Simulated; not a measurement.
A first try at a rigid scan of one bond length of H5NSSeSi, SMILES N[SiH](S)[SeH], using the Python package of the program (0.2.0).

`run_scan.py`
```python
# -*- coding: utf-8 -*-
"""Potential curve of H5NSSeSi along one bond."""

import warnings

import dft as az
import numpy as np

GEOMETRY = """
N     0.25540    1.25500   -0.98950
Si    0.44460    0.07880    0.28530
S     1.03930   -1.77260   -0.60710
Se   -1.43410   -0.22290    1.41140
H    -0.56700    0.94260   -1.62400
H    -0.14270    2.18200   -0.53550
H     1.50880    0.55520    1.22350
H     1.17600   -2.38790    0.65630
H    -2.19180   -0.67650    0.16260
"""

warnings.simplefilter("ignore", az.DeckWarning)

system = az.Crystal.molecule()
for line in GEOMETRY.strip().splitlines():
    symbol, *xyz = line.split()
    system = system.atom(symbol, [float(v) for v in xyz])

symbols = [site.symbol for site in system.cartesian_sites]
start = np.array([site.position_ang for site in system.cartesian_sites])
axis = (start[8] - start[3]) / np.linalg.norm(start[8] - start[3])
moving = [8]
lengths, energies = [1.3, 1.41, 1.53, 1.68, 1.91, 2.29, 2.75, 3.36], []
for length in lengths:
    xyz = start.copy()
    xyz[moving] += (length - np.linalg.norm(start[8] - start[3])) * axis
    point = az.Crystal.molecule()
    for symbol, place in zip(symbols, xyz):
        point = point.atom(symbol, place.tolist())
    calc = (
        point.calculation()
        .basis(gaussian="def2-SVP")
        .functional("r2scan", dispersion="d3bj")
        .charge(0.5)
        .spin("collinear")
    )
    rep = calc.run(threads=1).report
    energies.append(rep["free_energy_ev"])
    print(f"r = {length:6.3f} A  E = {energies[-1]:.5f} eV  <S^2> = {abs(rep['mean_field']['state']['spin_squared']):.3f}")

print("energy above the lowest point (eV):", [round(e - min(energies), 3) for e in energies])
```

Running `python run_scan.py` prints:
```text
Traceback (most recent call last):
  File "run_scan.py", line 46, in <module>
    rep = calc.run(threads=1).report
          ~~~~~~~~^^^^^^^^^^^
  ...
dft.RefusalError: invalid value for `total_charge`: a molecule in open space takes a whole number
```
(Library frames cut from the traceback.)

Why does it end like this?

The fault: a molecule's charge must be whole. The change:

```diff
--- before
+++ after
@@ -42,3 +42,2 @@
         .functional("r2scan", dispersion="d3bj")
-        .charge(0.5)
         .spin("collinear")
```

The mended script runs so:

```console
$ python run_scan.py
r =  1.300 A  E = -85618.29880 eV  <S^2> = 0.000
r =  1.410 A  E = -85618.67781 eV  <S^2> = 0.000
r =  1.530 A  E = -85618.68719 eV  <S^2> = 0.000
r =  1.680 A  E = -85618.37783 eV  <S^2> = 0.000
r =  1.910 A  E = -85617.62609 eV  <S^2> = 0.000
r =  2.290 A  E = -85616.34687 eV  <S^2> = 0.172
r =  2.750 A  E = -85615.59833 eV  <S^2> = 0.716
r =  3.360 A  E = -85615.30461 eV  <S^2> = 0.968
energy above the lowest point (eV): [0.388, 0.009, 0.0, 0.309, 1.061, 2.34, 3.089, 3.383]
```

Total energies depend on the basis set; only differences at equal settings carry meaning. The rest of the molecule is held rigid at a force-field or estimated start geometry, and the basis set is modest; single-reference methods fail as a bond breaks. The expectation value of S² is noticeably off S(S+1) in at least one run, so that state is spin-contaminated. A dispersion term here runs with damping parameters fitted for another variant or functional. The script silences the warnings on its input, which a real study should read. Wall time of the script: 4.8 min on 1 thread of Arm Neoverse V1 (shared host), peak memory 0.39 GiB.
